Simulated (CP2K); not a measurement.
# CH4AlNO (SMILES C1[NH][AlH][O]1): AM1

What is the vertical singlet–triplet gap of CH4AlNO at AM1? 

The results are computed with CP2K 2026.2.

3 further runs of the same task are left out: 1 that didn't finish, 2 set aside as unsound or not needed.

### 1 The molecule

CH4AlNO: 8 atoms, total charge 0, spin state singlet. As SMILES, `C1[NH][AlH][O]1`. The shape is that of a PBE0-D4/def2-TZVP optimisation.

Bond lengths: C1–N2 1.466 Å, N2–Al3 1.758 Å, C1–O4 1.423 Å, Al3–O4 1.732 Å, C1–H5 1.099 Å, C1–H6 1.099 Å, N2–H7 1.002 Å, Al3–H8 1.569 Å. Some angles: C1–N2–Al3 87.4°, N2–C1–O4 102.5°, N2–Al3–O4 80.4°, C1–O4–Al3 89.8°, C1–N2–H7 120.2°, Al3–N2–H7 152.4°, N2–C1–H5 112.7°, N2–C1–H6 112.7°, O4–C1–H5 109.9°, O4–C1–H6 109.9°.

### 2 A single-point energy at AM1

Input file calc.inp:

```
&GLOBAL
  PROJECT_NAME calc
  RUN_TYPE ENERGY
  PRINT_LEVEL MEDIUM
&END GLOBAL

&FORCE_EVAL
  METHOD QS
  &DFT
    CHARGE 0
    MULTIPLICITY 1
    &QS
      METHOD AM1
      EPS_DEFAULT 1.0E-10
      &SE
        &COULOMB
          CUTOFF [angstrom] 50
          RC_RANGE [angstrom] 0
        &END COULOMB
        &EXCHANGE
          CUTOFF [angstrom] 50
          RC_RANGE [angstrom] 0
        &END EXCHANGE
      &END SE
    &END QS
    &POISSON
      PERIODIC NONE
      POISSON_SOLVER ANALYTIC
    &END POISSON
    ! self-consistent field
    &SCF
      SCF_GUESS ATOMIC
      EPS_SCF 1.0E-07
      MAX_SCF 100
      ADDED_MOS 4
      &DIAGONALIZATION
        ALGORITHM STANDARD
      &END DIAGONALIZATION
      &MIXING
        METHOD DIRECT_P_MIXING
        ALPHA 0.4
      &END MIXING
    &END SCF
    &PRINT
      &MOMENTS
        PERIODIC F
        REFERENCE COM
        MAX_MOMENT 1
      &END MOMENTS
      &MO ON
        ENERGIES T
        OCCUPATION_NUMBERS T
        NDIGITS 6
        &EACH
          QS_SCF 0
        &END EACH
        ADD_LAST NUMERIC
      &END MO
      &HIRSHFELD OFF
      &END HIRSHFELD
    &END PRINT
  &END DFT
  &SUBSYS
    ! vacuum box
    &CELL
      ABC [angstrom] 10.2 12.3 10.4
      PERIODIC NONE
    &END CELL
    &COORD
      C      4.818400     7.635800     4.756000
      N      5.649300     7.126900     5.850700
      Al     5.108500     5.514300     5.405100
      O      4.251900     6.444700     4.221000
      H      5.404800     8.150700     3.982500
      H      4.019900     8.304800     5.105300
      H      6.180100     7.760800     6.417500
      H      5.238400     3.995200     5.774000
    &END COORD
  &END SUBSYS
&END FORCE_EVAL
```

Launch:

```sh
$ OMP_NUM_THREADS=1 cp2k.psmp -i calc.inp -o calc.out
```

Standard output:

```text
CP2K| version string:                                       CP2K version 2026.2
[...]
 GLOBAL| Method name                                                        CP2K
[...]
 GLOBAL| Run type                                                         ENERGY
[...]
                             - Atoms:                                          8
[...]
                             - Spherical basis functions:                     20
[...]
 Number of electrons:                                                         22
[...]
     1 P_Mix/Diag. 0.40E+00    0.0     0.76460965       -22.2892416911 -2.23E+01
[...]
    18 DIIS/Diag.  0.82E-07    0.0     0.00000009       -27.9451049261 -2.24E-13
  *** SCF run converged in    18 steps ***
  Core-core repulsion energy [eV]:                           1299.03399100221577
  Core Hamiltonian energy [eV]:                             -1233.97168277466926
  Two-electron integral energy [eV]:                        -1650.97457056890130
  Electronic energy [eV]:                                   -2059.45896805911980
  Total energy [eV]:                                         -760.42497705690403
  Atomic reference energy [eV]:                               758.70737495009098
  Heat of formation [kcal/mol]:                               -39.60884867853464
[...]
 SE_DIPOLE| Moment [Debye]         -1.18288154      -0.45728484      -1.39437672
 SE_DIPOLE| Derivative [a.u.]       0.00000000       0.00000000       0.00000000
 ENERGY| Total FORCE_EVAL ( QS ) energy [hartree]            -27.945104926138757
[...]
```

Wall time 0.28 s (1 thread of Arm Neoverse V1, shared host).

### 3 The triplet

Input file run.inp:

```
&GLOBAL
 PROJECT run
 RUN_TYPE ENERGY
 PRINT_LEVEL MEDIUM
&END
&FORCE_EVAL
 METHOD Quickstep
 &DFT
  MULTIPLICITY 3
  SPIN_POLARIZED T
  &QS
   METHOD AM1
   EPS_DEFAULT 1.0E-10
   &SE
    &COULOMB
     CUTOFF [angstrom] 50
     RC_RANGE [angstrom] 0
    &END
    &EXCHANGE
     CUTOFF [angstrom] 50
     RC_RANGE [angstrom] 0
    &END
   &END
  &END
  &POISSON
   PERIODIC NONE
   POISSON_SOLVER ANALYTIC
  &END
  &SCF
   SCF_GUESS ATOMIC
   EPS_SCF 1.0E-07
   MAX_SCF 40
   &OT
    MINIMIZER CG
    PRECONDITIONER FULL_SINGLE_INVERSE
   &END
   &OUTER_SCF
    EPS_SCF 1.0E-07
    MAX_SCF 10
   &END
  &END
  &PRINT
   &MOMENTS
    PERIODIC F
    REFERENCE COM
    MAX_MOMENT 1
   &END
   &MO_CUBES
    NLUMO 3
    NHOMO -1
    WRITE_CUBE F
   &END
   &HIRSHFELD OFF
   &END
  &END
 &END
 &SUBSYS
  &CELL
   ABC 10.2 12.3 10.4
   PERIODIC NONE
  &END
  &COORD
   C      4.818400     7.635800     4.756000
   N      5.649300     7.126900     5.850700
   Al     5.108500     5.514300     5.405100
   O      4.251900     6.444700     4.221000
   H      5.404800     8.150700     3.982500
   H      4.019900     8.304800     5.105300
   H      6.180100     7.760800     6.417500
   H      5.238400     3.995200     5.774000
  &END
 &END
&END
```

Launch:

```sh
$ OMP_NUM_THREADS=1 cp2k.psmp -i run.inp -o run.out
```

Standard output:

```text
CP2K| version string:                                       CP2K version 2026.2
[...]
 GLOBAL| Method name                                                        CP2K
[...]
 GLOBAL| Run type                                                         ENERGY
[...]
                             - Atoms:                                          8
[...]
                             - Spherical basis functions:                     20
[...]
 Number of electrons:                                                         12
[...]
     1 OT CG       0.80E-01    0.0     0.19494285       -23.1418754001 -2.31E+01
[...]
    38 OT CG       0.40E+00    0.0     0.00000008       -27.8362242699 -1.21E-12
  *** SCF run converged in    38 steps ***
  Core-core repulsion energy [eV]:                           1299.03399100221577
  Core Hamiltonian energy [eV]:                             -1213.35221895664245
  Two-electron integral energy [eV]:                        -1686.28791154021656
  Electronic energy [eV]:                                   -2056.49617472675072
  Total energy [eV]:                                         -757.46218372453484
  Atomic reference energy [eV]:                               758.70737495009098
  Heat of formation [kcal/mol]:                                28.71479409186418
[...]
 SE_DIPOLE| Moment [Debye]         -0.86595419      -2.96187618      -0.66121680
 SE_DIPOLE| Derivative [a.u.]       0.00000000       0.00000000       0.00000000
 *** WARNING in qs_scf_post_se.F:140 :: Printing of MO cube files not ***
 *** implemented for Semi-Empirical method.                           ***
 ENERGY| Total FORCE_EVAL ( QS ) energy [hartree]            -27.836224269866833
[...]
```

It took 1.8 s on 1 thread of Arm Neoverse V1, shared host.

### 4 Results

Level: AM1.

```
                                        quantity           value
                           singlet: total energy    -27.94510 Eh
                          singlet: dipole moment          1.88 D
                            singlet: HOMO energy        -9.65 eV
                            singlet: LUMO energy         0.26 eV
                          singlet: HOMO–LUMO gap         9.91 eV
                      singlet: heat of formation  -39.6 kcal/mol
                           triplet: total energy    -27.83622 Eh
                          triplet: dipole moment          3.16 D
                      triplet: heat of formation   28.7 kcal/mol
vertical energy of the triplet above the singlet        2.963 eV
```

**Reading.** At this shape the triplet lies 2.96 eV (68 kcal/mol) above the singlet.
